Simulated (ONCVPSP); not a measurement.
**Pseudopotential generation for zinc: ONCV, PBE**

Do these settings give a usable potential? It is generated, then checked for transferability, scattering, ghosts and hardness.

The numbers are computed with ONCVPSP 4.0.1.1 (patched build) (PBE, scalar-relativistic, spin-unpolarised reference atom).

**1. Settings**

Typed settings, in words:

```
element                 : zinc (Zn, Z = 30)
type                    : optimised norm-conserving Vanderbilt (ONCV)
frozen core             : [Ne]
valence charge          : 20
reference configuration : 3s2 3p6 3d10 4s2
partial waves           : 3s+4s: rc 1.10 bohr, ncon 4, nbas 7, qcut 8.3 1/bohr, 3 projectors, debl 0.9 Ha; 3p: rc 1.15 bohr, ncon 3, nbas 7, qcut 14 1/bohr, 3 projectors, debl 3.4 Ha; 3d: rc 1.40 bohr, ncon 4, nbas 9, qcut 9.1 1/bohr, 2 projectors, debl 3.9 Ha
local potential         : polynomial inside 0.90 bohr (lpopt 4, dvloc0 1 Ha)
core correction         : Teter function, fcfact 4, rcfact 1.05
```

The outer shells as boxes (Hund's rule for the drawing; the calculation is spin-unpolarised):

```
[Ne] core
3s [↑↓]
3p [↑↓][↑↓][↑↓]
3d [↑↓][↑↓][↑↓][↑↓][↑↓]
4s [↑↓]
```

**2. The generation run**

File Zn.dat:

```
# ATOM AND REFERENCE CONFIGURATION
# atsym  z   nc   nv     iexc    psfile
  Zn 30.00    3    4        4      upf
#
#   n    l    f
    1    0    2.00
    2    0    2.00
    2    1    6.00
    3    0    2.00
    3    1    6.00
    3    2   10.00
    4    0    2.00
#
# PSEUDOPOTENTIAL AND OPTIMIZATION
# lmax
    2
#
#   l,   rc,      ep,       ncon, nbas, qcut
    0    1.10    0.00    4    7    8.30
    1    1.15    0.00    3    7   14.00
    2    1.40    0.00    4    9    9.10
#
# LOCAL POTENTIAL
# lloc, lpopt,  rc(5),   dvloc0
    4    4    0.90    1.00
#
# VANDERBILT-KLEINMAN-BYLANDER PROJECTORs
# l, nproj, debl
    0    3    0.90
    1    3    3.40
    2    2    3.90
#
# MODEL CORE CHARGE
# icmod, fcfact, rcfact
    3    4.00    1.05
#
# LOG DERIVATIVE ANALYSIS
# epsh1, epsh2, depsh
   -6.00    5.00    0.04
#
# OUTPUT GRID
# rlmax, drl
    6.00    0.01
#
# TEST CONFIGURATIONS
# ncnf
    4
# nvcnf
#   n    l    f
    4
    3    0    2.00
    3    1    6.00
    3    2   10.00
    4    0    1.00
#
    4
    3    0    2.00
    3    1    6.00
    3    2   10.00
    4    0    0.00
#
    4
    3    0    2.00
    3    1    6.00
    3    2    9.00
    4    0    0.00
#
    5
    3    0    2.00
    3    1    6.00
    3    2    9.00
    4    0    2.00
    4    1    1.00
#
```

Command:

```
$ oncvpsp.x < Zn.dat > Zn.out
```

What the program wrote to Zn.out (without the consistency checks and plot data):

```text
ONCVPSP  (Optimized Norm-Conservinng Vanderbilt PSeudopotential)
scalar-relativistic version 4.0.1.1, modified

#   n    l    f        energy (Ha)
    1    0    2.00    -3.5006446E+02
    2    0    2.00    -4.2567923E+01
    2    1    6.00    -3.6897366E+01
    3    0    2.00    -4.7492011E+00
    3    1    6.00    -3.0649849E+00
    3    2   10.00    -3.7265387E-01
    4    0    2.00    -2.1971926E-01

Reference configufation results
  iterations    29
  all-electron total energy (Ha)   -1.79601874D+03

Begin loop to  construct optimized pseudo wave functions
and semi-local pseudopoentials for all angular momenta

   Wellstate for l =  0  n =  5
     eigenvalue =   0.6803
     asymptotic potential =   1.1803
     half-point radius =  4.3288

Calculating optimized projector #   1

 for l=   0

    Fraction of norm inside rc  0.935030
    Optimizing pswf for qcut=   8.30 a_B^-1,  ecut=  34.41 Ha
    Residual kinetic energy error=  5.75D-04 Ha

    Energy error per electron        Cutoff
         Ha          eV             Ha
         0.01000     0.27211       13.70
         0.00100     0.02721       31.31
         0.00010     0.00272       91.57
         0.00001     0.00027      113.80

Calculating optimized projector #   2

 for l=   0

    Fraction of norm inside rc  0.032367
    Optimizing pswf for qcut=   8.30 a_B^-1,  ecut=  34.41 Ha
    Residual kinetic energy error=  2.60D-04 Ha

    Energy error per electron        Cutoff
         Ha          eV             Ha
         0.01000     0.27211       10.05
         0.00100     0.02721       26.34
         0.00010     0.00272       48.70
         0.00001     0.00027      119.22

Calculating optimized projector #   3

 for l=   0

    Fraction of norm inside rc  0.028969
    Optimizing pswf for qcut=   8.30 a_B^-1,  ecut=  34.41 Ha
    Residual kinetic energy error=  2.93D-04 Ha

    Energy error per electron        Cutoff
         Ha          eV             Ha
         0.01000     0.27211       10.23
         0.00100     0.02721       27.46
         0.00010     0.00272       40.51
         0.00001     0.00027      103.98

   Wellstate for l =  1  n =  4
     eigenvalue =   0.3350
     asymptotic potential =   0.8350
     half-point radius =  2.7245

   Wellstate for l =  1  n =  6
     eigenvalue =   3.7350
     asymptotic potential =   4.2350
     half-point radius =  3.1209

Calculating optimized projector #   1

 for l=   1

    Fraction of norm inside rc  0.919584
    Optimizing pswf for qcut=  13.99 a_B^-1,  ecut=  97.79 Ha
    Residual kinetic energy error=  2.93D-09 Ha

    Energy error per electron        Cutoff
         Ha          eV             Ha
         0.01000     0.27211       40.58
         0.00100     0.02721       51.79
         0.00010     0.00272       61.78
         0.00001     0.00027       70.26

Calculating optimized projector #   2

 for l=   1

    Fraction of norm inside rc  0.050279
    Optimizing pswf for qcut=  13.99 a_B^-1,  ecut=  97.79 Ha
    Residual kinetic energy error=  3.60D-10 Ha

    Energy error per electron        Cutoff
         Ha          eV             Ha
         0.01000     0.27211       30.39
         0.00100     0.02721       42.64
         0.00010     0.00272       53.62
         0.00001     0.00027       63.30

Calculating optimized projector #   3

 for l=   1

    Fraction of norm inside rc  0.050628
    Optimizing pswf for qcut=  13.99 a_B^-1,  ecut=  97.79 Ha
    Residual kinetic energy error=  1.61D-09 Ha

    Energy error per electron        Cutoff
         Ha          eV             Ha
         0.01000     0.27211       32.10
         0.00100     0.02721       44.08
         0.00010     0.00272       54.83
         0.00001     0.00027       64.02

   Wellstate for l =  2  n =  5
     eigenvalue =   3.5273
     asymptotic potential =   4.0273
     half-point radius =  2.6231

Calculating optimized projector #   1

 for l=   2

    Fraction of norm inside rc  0.850583
    Optimizing pswf for qcut=   9.09 a_B^-1,  ecut=  41.35 Ha
    Residual kinetic energy error=  1.10D-03 Ha

    Energy error per electron        Cutoff
         Ha          eV             Ha
         0.01000     0.27211       35.42
         0.00100     0.02721       43.15
         0.00010     0.00272      147.84
         0.00001     0.00027      195.31

Calculating optimized projector #   2

 for l=   2

    Fraction of norm inside rc  0.154854
    Optimizing pswf for qcut=   9.09 a_B^-1,  ecut=  41.35 Ha
    Residual kinetic energy error=  6.46D-03 Ha

    Energy error per electron        Cutoff
         Ha          eV             Ha
         0.01000     0.27211       39.68
         0.00100     0.02721       97.53
         0.00010     0.00272      194.12
         0.00001     0.00027      233.69

Construct Vanderbilt / Kleinmman-Bylander projectors

B matrix Hermiticity error, ll=   0
   1   2    5.5778E-04
   1   3   -6.2019E-04
   2   3    2.7006E-05

  Orthonormal projector coefficients  3.8867E+01 -6.6300E+00  3.5711E+00

B matrix Hermiticity error, ll=   1
   1   2    4.7210E-04
   1   3    8.1158E-04
   2   3   -1.4726E-04

  Orthonormal projector coefficients  4.8216E+00 -3.5985E+00  5.8182E-01

B matrix Hermiticity error, ll=   2
   1   2   -4.4482E-04

  Orthonormal projector coefficients -8.8771E+00 -3.7309E+00

Model core correction analysis
  based on d2Exc/dn_idn_j

d2excae - all-electron derivatives

   -4.422430D-02   -4.108143D-02   -3.009841D-02   -1.791750D-03
   -4.108160D-02   -3.956075D-02   -2.971718D-02   -2.123797D-03
   -3.009875D-02   -2.971738D-02   -2.747084D-02   -6.134413D-03
   -1.791628D-03   -2.123548D-03   -6.133193D-03   -3.284590D-02

d2excps - pseudofunction derivatives with no core correction

   -5.809439D-02   -4.517859D-02   -2.708060D-02   -2.864948D-03
   -4.518074D-02   -4.307124D-02   -2.886784D-02   -2.460546D-03
   -2.708063D-02   -2.886800D-02   -2.846408D-02   -5.770377D-03
   -2.865570D-03   -2.460329D-03   -5.769154D-03   -3.284397D-02

rms 2nd derivative error    4.044556E-03

rmatch, rhocmatch    0.3528   66.3314

Teter function model core charge with specified parameters

d2excps - pseudofunction derivatives with core correction

   -4.774100D-02   -4.364024D-02   -2.720219D-02   -2.222912D-03
   -4.364040D-02   -4.259144D-02   -2.890804D-02   -2.365086D-03
   -2.720238D-02   -2.890822D-02   -2.846382D-02   -5.777768D-03
   -2.222829D-03   -2.364864D-03   -5.776544D-03   -3.280412D-02

rms 2nd derivative error    1.844995E-03

Pseudoatom total energy -216.221128

Diagnostic tests using Vanderbilt-Kleinman-Bylander pseudopotentials
  1 or more projectors used as specified by nproj input data

   l    rcore       rmatch      e in        delta e   norm test  slope test

   0   1.1058621   1.1394384  -4.7492011   0.0000101   1.0002527   1.0002394
   0   1.1058621   1.1394384  -0.2197193   0.0000091   1.0000682   1.0000543
   0   1.1058621   1.1394384   0.6802807   0.0000866   1.0004342   1.0004342

   1   1.1531527   1.1881649  -3.0649849   0.0005193   1.0000704   1.0001955
   1   1.1531527   1.1881649   0.3350152   0.0007813   1.0004904   1.0004904
   1   1.1531527   1.1881649   3.7350152   0.0005401   1.0004198   1.0004198

   2   1.4048184   1.4474718  -0.3726539  -0.0000054   1.0001343   1.0001441
   2   1.4048184   1.4474718   3.5273461   0.0000917   1.0001595   1.0001595

 Testing for bound ghosts
   n   l    E NL Schr. Eq   E Basis Diag.   E Cutoff

   1   0       -4.749191       -4.749187    215.82
   2   0       -0.219710        0.019854    215.82

   2   1       -3.064466       -3.064445    228.54

   3   2       -0.372659       -0.371243    224.81

 Testing for highly-localized positive-energy ghosts
       l    <radius>/rc     E Basis Diag.   E Cutoff

       0        0.958695       44.098754    215.82  WARNING - GHOST(+)

Test configuration 0

   n   l     f        eae           eps        diff
   1   0  2.0000 -350.06445616
   2   0  2.0000  -42.56792348
   2   1  6.0000  -36.89736575
   3   0  2.0000   -4.74920109   -4.74919099    1.01D-05
   3   1  6.0000   -3.06498485   -3.06446560    5.19D-04
   3   2 10.0000   -0.37265387   -0.37265923   -5.35D-06
   4   0  2.0000   -0.21971926   -0.21971015    9.11D-06

    Total energies and differences
      AE_ref= -1.79601874D+03  AE_tst= -1.79601874D+03  dif=  0.00D+00
      PS_ref= -2.16221128D+02  PS_tst= -2.16221128D+02  dif=  8.92D-12
      PSP excitation error= -8.92D-12

Test configuration 1

   n   l     f        eae           eps        diff
   1   0  2.0000 -350.42135238
   2   0  2.0000  -42.91734076
   2   1  6.0000  -37.24740084
   3   0  2.0000   -5.10449800   -5.10564415   -1.15D-03
   3   1  6.0000   -3.42081080   -3.42079889    1.19D-05
   3   2 10.0000   -0.72618666   -0.72720528   -1.02D-03
   4   0  1.0000   -0.51441851   -0.51420368    2.15D-04

    Total energies and differences
      AE_ref= -1.79601874D+03  AE_tst= -1.79565534D+03  dif=  3.63D-01
      PS_ref= -2.16221128D+02  PS_tst= -2.15857789D+02  dif=  3.63D-01
      PSP excitation error=  6.23D-05

Test configuration 2

   n   l     f        eae           eps        diff
   1   0  2.0000 -350.83756540
   2   0  2.0000  -43.32207430
   2   1  6.0000  -37.65307431
   3   0  2.0000   -5.51656336   -5.51997588   -3.41D-03
   3   1  6.0000   -3.83325218   -3.83445456   -1.20D-03
   3   2 10.0000   -1.13393886   -1.13664433   -2.71D-03

    Total energies and differences
      AE_ref= -1.79601874D+03  AE_tst= -1.79497759D+03  dif=  1.04D+00
      PS_ref= -2.16221128D+02  PS_tst= -2.15180312D+02  dif=  1.04D+00
      PSP excitation error=  3.37D-04

Test configuration 3

   n   l     f        eae           eps        diff
   1   0  2.0000 -351.62881192
   2   0  2.0000  -44.13272502
   2   1  6.0000  -38.46184034
   3   0  2.0000   -6.28704514   -6.28718648   -1.41D-04
   3   1  6.0000   -4.59603184   -4.59492328    1.11D-03
   3   2  9.0000   -1.86385530   -1.85747232    6.38D-03

    Total energies and differences
      AE_ref= -1.79601874D+03  AE_tst= -1.79348800D+03  dif=  2.53D+00
      PS_ref= -2.16221128D+02  PS_tst= -2.13691328D+02  dif=  2.53D+00
      PSP excitation error=  9.41D-04

Test configuration 4

   n   l     f        eae           eps        diff
   1   0  2.0000 -350.40208064
   2   0  2.0000  -42.93191307
   2   1  6.0000  -37.25876003
   3   0  2.0000   -5.07997415   -5.07370245    6.27D-03
   3   1  6.0000   -3.38930917   -3.38429455    5.01D-03
   3   2  9.0000   -0.66871581   -0.65920934    9.51D-03
   4   0  2.0000   -0.31815864   -0.31879185   -6.33D-04
   4   1  1.0000   -0.09535831   -0.09545515   -9.68D-05

    Total energies and differences
      AE_ref= -1.79601874D+03  AE_tst= -1.79556879D+03  dif=  4.50D-01
      PS_ref= -2.16221128D+02  PS_tst= -2.15774988D+02  dif=  4.46D-01
      PSP excitation error=  3.81D-03
```

It took 7 s on 1 thread of Neoverse-N1, shared host.

Partial waves on a coarse radial grid (AE all-electron, PS pseudo):

```tsv
r (bohr)	3s AE	3s PS	3p AE	3p PS
0.070	-0.0690	0.2284	-0.5139	0.0500
0.140	-0.7035	0.4496	-0.6454	0.1907
0.210	-0.5258	0.6556	-0.2864	0.3965
0.280	0.0276	0.8377	0.2236	0.6323
0.350	0.5889	0.9882	0.6776	0.8608
0.420	1.0052	1.1015	1.0015	1.0505
0.490	1.2486	1.1750	1.1906	1.1809
0.560	1.3470	1.2089	1.2695	1.2457
0.630	1.3399	1.2046	1.2679	1.2488
0.700	1.2664	1.1651	1.2140	1.2033
0.770	1.1559	1.0949	1.1291	1.1245
0.840	1.0293	1.0004	1.0286	1.0272
0.910	0.9000	0.8901	0.9229	0.9227
0.980	0.7762	0.7742	0.8187	0.8187
1.050	0.6624	0.6621	0.7198	0.7198
1.120	0.5605	0.5604	0.6286	0.6285
1.190	0.4712	0.4711	0.5459	0.5458
1.260	0.3940	0.3939	0.4720	0.4720
1.330	0.3279	0.3278	0.4066	0.4066
1.400	0.2720	0.2719	0.3493	0.3493
1.470	0.2249	0.2248	0.2994	0.2994
1.540	0.1855	0.1854	0.2560	0.2560
1.610	0.1526	0.1525	0.2186	0.2186
1.680	0.1253	0.1253	0.1863	0.1863
1.750	0.1028	0.1027	0.1586	0.1586
1.820	0.0841	0.0841	0.1349	0.1349
```

Densities times 4π (e/bohr³); a dash where the program caps the true core:

```tsv
r (bohr)	pseudo valence	true core	model core
0.070	25.7	–	236.9
0.210	44.39	–	92.79
0.350	64.95	69.82	11.43
0.490	71.49	5.177	0.1575
0.630	60.71	0.3577	0.005226
0.770	40.54	0.02444	0.0001201
0.910	22.16	0.001683	6.422e-06
1.050	10.64	0.0001182	1.3e-05
1.190	5.118	8.494e-06	0
1.330	2.825	6.15e-07	0
1.470	1.741	0	0
1.610	1.143	0	0
1.750	0.7924	0	0
```

**3. The configuration tests of the same run**

Energies count from the reference configuration 3s2 3p6 3d10 4s2; the error is all-electron less pseudo.

| valence configuration | charge | ΔE all-electron (eV) | error AE − PS (meV) |
| --- | --- | --- | --- |
| 3s2 3p6 3d10 4s1 | +1 | 9.889 | +1.7 |
| 3s2 3p6 3d10 4s0 | +2 | 28.331 | +9.2 |
| 3s2 3p6 3d9 4s0 | +3 | 68.865 | +26 |
| 3s2 3p6 3d9 4s2 4p1 | 0 | 12.244 | +104 |

**4. Logarithmic derivatives**

Taken from the files of the generation run. The phase is arctan(r·R′/R) of the radial function R, unwrapped, with energies in Ha. A pole is an energy at which the radial function vanishes at the test radius. The pseudo phase is shifted by a multiple of π to meet the all-electron one at the reference energy. Levels narrower than the energy grid can be missing from the poles. The last column is the largest difference on the grid between −0.5 and +0.5 Ha.

```tsv
channel	radius (bohr)	reference (Ha)	poles AE	poles PS	window around the reference with phases within 0.05 rad (Ha)	largest difference near zero (rad)
s	1.12	-0.22	-3.78	-3.78	the whole range	0.000
p	1.17	-3.06	-2.17	-2.17	the whole range	0.000
d	1.42	-0.37	0.14	0.14	the whole range	0.001
```

Phases (rad) along the scan:

```tsv
E (Ha)	d AE	d PS	s AE	s PS
-5.96	1.320	1.320	0.055	0.055
-5.40	1.304	1.304	-0.812	-0.811
-4.84	1.285	1.285	-1.265	-1.265
-4.28	1.261	1.262	-1.468	-1.468
-3.72	1.231	1.231	-1.581	-1.581
-3.16	1.189	1.189	-1.657	-1.657
-2.60	1.127	1.128	-1.717	-1.717
-2.04	1.023	1.024	-1.769	-1.769
-1.48	0.796	0.797	-1.819	-1.819
-0.92	0.034	0.035	-1.872	-1.872
-0.36	-1.193	-1.193	-1.931	-1.931
0.20	-1.600	-1.599	-2.001	-2.001
0.76	-1.797	-1.796	-2.090	-2.090
1.32	-1.975	-1.974	-2.208	-2.208
1.88	-2.220	-2.218	-2.376	-2.376
2.44	-2.664	-2.661	-2.617	-2.617
3.00	-3.374	-3.373	-2.952	-2.952
3.56	-3.941	-3.941	-3.344	-3.343
4.12	-4.231	-4.231	-3.694	-3.694
4.68	-4.388	-4.387	-3.951	-3.951
```

**5. Convergence and ghost test**

Read off the output, the cutoffs (Ha) at which the residual kinetic energy of the hardest occupied pseudo-wave falls to 1 and 0.1 mHa per electron: 52 Ha and 148 Ha.

The program's own ghost test: no bound ghost flagged; GHOST(+) flagged for s at 1200.0 eV.

Cutoff (Ha) at which the first wave of each channel reaches a given error (Ha per electron):

```tsv
error	s	p	d
1.0e-02	13.7	40.6	35.4
3.2e-03	25.1	46.1	38.4
1.0e-03	31.3	51.8	43.2
3.2e-04	51.9	56.9	95.9
1.0e-04	91.6	61.8	147.8
3.2e-05	102.3	66.3	161.3
1.0e-05	113.8	70.3	195.3
```

**6. Summary of results**

| quantity | value |
| --- | --- |
| cutoffs for 1 and 0.1 mHa per electron, occupied waves | 52 Ha and 148 Ha |
| bound ghosts | none found |
| GHOST(+) flags | s at 1200 eV |
| largest miss of a reference level | 14 meV (3p) |
| largest test error (AE − PS) | +104 meV, for 3s2 3p6 3d9 4s2 4p1 |
| largest phase difference near zero energy, channels read | 0.001 rad |
| rms error of d²Exc/dn², without and with the model core | 4.04 and 1.84 mHa |

In words: The worst unpolarised test, 3s2 3p6 3d9 4s2 4p1, is off by 104 meV on 12.2 eV; by total energies transferability rates as poor. By its cutoff, 52 Ha for the looser tolerance, it is hard. The tighter tolerance needs 148 Ha, and converged work needs a cutoff nearer that. At the looser tolerance the 3p wave is the slowest; 3d needs 43 Ha. It is free of bound ghosts as far as tested. Near zero energy the phases of the channels with partial waves agree within 0.001 rad. The program also flags highly localised states, GHOST(+) (s). These are tests on the free atom; a crystal test is still owed.
